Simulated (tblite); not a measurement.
# GFN2-xTB run of C2H4BNO (SMILES B1C=NCO1)

Aim: the vertical singlet–triplet gap of C2H4BNO at GFN2-xTB, from 2 runs. 

Program for the calculation: tblite 0.8.0.

33 further runs of the same task are left out: 33 set aside as unsound or not needed.

## (1) Starting point

C2H4BNO: 9 atoms, total charge 0, spin state singlet. SMILES: `B1C=NCO1`. The shape is that of a GFN2-xTB optimisation.

Bond lengths: B1–C2 1.580 Å, C2–N3 1.277 Å, N3–C4 1.419 Å, B1–O5 1.339 Å, C4–O5 1.414 Å, B1–H6 1.162 Å, C2–H7 1.079 Å, C4–H8 1.096 Å, C4–H9 1.096 Å. Some angles: B1–C2–N3 108.3°, C2–B1–O5 104.1°, C2–N3–C4 109.2°, N3–C4–O5 109.1°, B1–O5–C4 109.3°, B1–C2–H7 133.8°, N3–C2–H7 117.9°, C2–B1–H6 133.8°, O5–B1–H6 122.1°, N3–C4–H8 110.1°.

## (2) Energy and gradient at GFN2-xTB

Contents of job.py:

```python
import json
import numpy as np
from tblite.interface import Calculator

symbols = ["B", "C", "N", "C", "O", "H", "H", "H", "H"]
numbers = np.array([5, 6, 7, 6, 8, 1, 1, 1, 1])
positions = np.array([  # bohr
    [-0.349467, 1.987425, -1.196896],
    [2.143686, 0.446410, -0.629147],
    [1.555585, -1.488991, 0.685385],
    [-1.091638, -1.491863, 1.117263],
    [-2.172127, 0.651200, -0.058657],
    [-0.774637, 3.838941, -2.298039],
    [4.106961, 0.710764, -1.111575],
    [-1.939218, -3.214386, 0.340680],
    [-1.479126, -1.439480, 3.150967],
])

xtb = Calculator("GFN2-xTB", numbers, positions, charge=0, uhf=0)
xtb.set("verbosity", 0)
xtb.set("accuracy", 0.1)
xtb.add("spin-polarization", 1.0)
res = xtb.singlepoint()

print(f"Energy: {res.get('energy') * 2625.4996:.8f} kJ/mol")
eps = np.atleast_2d(res.get("orbital-energies")) * 27.211386
occ = np.atleast_2d(res.get("orbital-occupations"))
filled = occ.sum(axis=0) if eps.shape[0] == 1 else occ[0]
homo = np.nonzero(filled > 0.5)[0].max()
print("  MO   occupation   energy/eV")
for i in range(max(0, homo - 4), min(eps.shape[1], homo + 5)):
    print(f"{i + 1:4d} {filled[i]:10.4f} {eps[0, i]:12.4f}")
mu = res.get("dipole") * 2.541746
print(f"dipole: {np.linalg.norm(mu):.4f} D, components " + " ".join(f"{c:.4f}" for c in mu))
q = res.get("charges")
g = res.get("gradient")
print("atom     charge      dE/dx        dE/dy        dE/dz   (Eh/bohr)")
for i, s in enumerate(symbols):
    print(f"{s:<2}{i + 1:<3} {q[i]:9.4f} {g[i, 0]:12.7f} {g[i, 1]:12.7f} {g[i, 2]:12.7f}")
print(f"gradient norm {np.linalg.norm(g):.6f} Eh/bohr")
out = {k: np.asarray(res.get(k)).tolist() for k in ("energy", "gradient", "charges", "dipole", "orbital-energies", "orbital-occupations")}
out.update(symbols=symbols, positions=(positions * 0.529177210903).tolist())
json.dump(out, open("results.json", "w"))
```

Run with:

```sh
$ python job.py
```

What it wrote:

```text
Energy: -38220.41449198 kJ/mol
  MO   occupation   energy/eV
   9     1.0000     -12.9284
  10     1.0000     -12.8118
  11     1.0000     -12.2034
  12     1.0000     -12.1789
  13     1.0000     -10.4986
  14     0.0000      -7.4754
  15     0.0000      -4.3711
  16     0.0000       1.3260
  17     0.0000       2.9647
dipole: 0.5030 D, components -0.4928 -0.0229 0.0977
atom     charge      dE/dx        dE/dy        dE/dz   (Eh/bohr)
B 1      0.3103   -0.0001144    0.0001635   -0.0000416
C 2     -0.0143    0.0006192   -0.0002142    0.0000046
N 3     -0.2373   -0.0000165    0.0001449   -0.0000743
C 4      0.1416   -0.0003638    0.0000456   -0.0000756
O 5     -0.3040    0.0000031   -0.0001705    0.0001555
H 6     -0.0757   -0.0000302    0.0000246   -0.0000508
H 7      0.0420   -0.0002154    0.0000236    0.0000710
H 8      0.0687    0.0000243   -0.0000071    0.0000575
H 9      0.0687    0.0000936   -0.0000104   -0.0000463
gradient norm 0.000873 Eh/bohr
```

Run time: 0.29 s. Hardware: 1 thread of Intel Xeon at 2.50GHz (Skylake/Cascade Lake), shared host.

## (3) The triplet, same level

Contents of job.py:

```python
# GFN2-xTB energy and gradient with ASE
import json
import numpy as np
from ase import Atoms
from ase.units import Bohr
from tblite.ase import TBLite
from ase.units import Debye

mol = Atoms(["B", "C", "N", "C", "O", "H", "H", "H", "H"], positions=Bohr * np.array([
    [-0.349467, 1.987425, -1.196896],
    [2.143686, 0.446410, -0.629147],
    [1.555585, -1.488991, 0.685385],
    [-1.091638, -1.491863, 1.117263],
    [-2.172127, 0.651200, -0.058657],
    [-0.774637, 3.838941, -2.298039],
    [4.106961, 0.710764, -1.111575],
    [-1.939218, -3.214386, 0.340680],
    [-1.479126, -1.439480, 3.150967],
]))
start = mol.get_positions()

mol.calc = TBLite(
    method="GFN2-xTB",
    multiplicity=3,
    accuracy=0.1,
    spin_polarization=1.0,
)
print(f"Potential energy: {mol.get_potential_energy():.6f} eV")
print(f"Dipole: {np.linalg.norm(mol.get_dipole_moment()) / Debye:.4f} D")
print("Charges:", np.round(mol.get_charges(), 4))
print("Forces (eV/angstrom):")
for a, F in zip(mol, mol.get_forces()):
    print(f"{a.symbol:<2} {F[0]:11.6f} {F[1]:11.6f} {F[2]:11.6f}")
json.dump(dict(energy=mol.get_potential_energy(), forces=mol.get_forces().tolist(), dipole=mol.get_dipole_moment().tolist(), charges=mol.get_charges().tolist(),
               symbols=mol.get_chemical_symbols(), start=start.tolist(), final=mol.positions.tolist()), open("results.json", "w"))
```

Run with:

```sh
$ python job.py
```

What it wrote:

```text
------------------------------------------------------------
  cycle        total energy    energy error   density error
------------------------------------------------------------
      1     -14.27145163890  -1.4423664E+01   2.1447278E-01
      2     -14.33561930589  -6.4167667E-02   1.5148535E-01
      3     -14.35595485812  -2.0335552E-02   9.8980479E-02
      4     -14.44790330087  -9.1948443E-02   2.8222538E-02
      5     -14.44963690884  -1.7336080E-03   1.7061357E-02
      6     -14.45047206461  -8.3515577E-04   6.5819649E-03
      7     -14.45049918313  -2.7118519E-05   1.9257500E-03
      8     -14.45051292383  -1.3740697E-05   1.8446068E-03
      9     -14.45052407740  -1.1153572E-05   8.5061268E-04
     10     -14.45052656102  -2.4836241E-06   2.8821748E-04
     11     -14.45052675641  -1.9538225E-07   1.1456755E-04
     12     -14.45052703293  -2.7652366E-07   2.9447441E-05
     13     -14.45052703671  -3.7830379E-09   1.6161462E-05
     14     -14.45052703746  -7.4361317E-10   2.3144012E-06
     15     -14.45052703744   1.4631851E-11   1.4789926E-06
------------------------------------------------------------

 total:                                   0.015 sec
Potential energy: -393.218869 eV
Dipole: 0.6194 D
Charges: [ 0.3042 -0.0552 -0.1779  0.1555 -0.3248 -0.0533  0.0564  0.0476  0.0475]
Forces (eV/angstrom):
B     1.689837   -0.142758   -0.185394
C     1.380137    2.253869   -1.643255
N    -1.086405   -0.858521    0.711432
C    -0.750914   -0.298233    0.318608
O    -0.945608   -1.133217    0.864735
H     0.342136   -0.057445   -0.017514
H    -0.221480    0.382088   -0.206342
H    -0.228369   -0.179329   -0.092449
H    -0.179333    0.033546    0.250178
```

It took 0.44 s on 1 thread of Intel Xeon at 2.50GHz (Skylake/Cascade Lake), shared host.

## (4) What came out

Level: GFN2-xTB.

| quantity | value |
| --- | --- |
| singlet: total energy | -14.55739 Eh |
| singlet: dipole moment | 0.50 D |
| singlet: HOMO energy | -10.50 eV |
| singlet: LUMO energy | -7.48 eV |
| singlet: HOMO–LUMO gap | 3.02 eV |
| singlet: largest force on an atom | 0.034 eV/Å |
| triplet: total energy | -14.45053 Eh |
| triplet: dipole moment | 0.62 D |
| triplet: largest force on an atom | 3.112 eV/Å |
| vertical energy of the triplet above the singlet | 2.908 eV |

What this shows: At this shape the triplet lies 2.91 eV (281 kJ/mol) above the singlet. Mulliken charges (singlet) run from -0.30 on O5 to +0.31 on B1. Mulliken charges (triplet) run from -0.32 on O5 to +0.30 on B1.
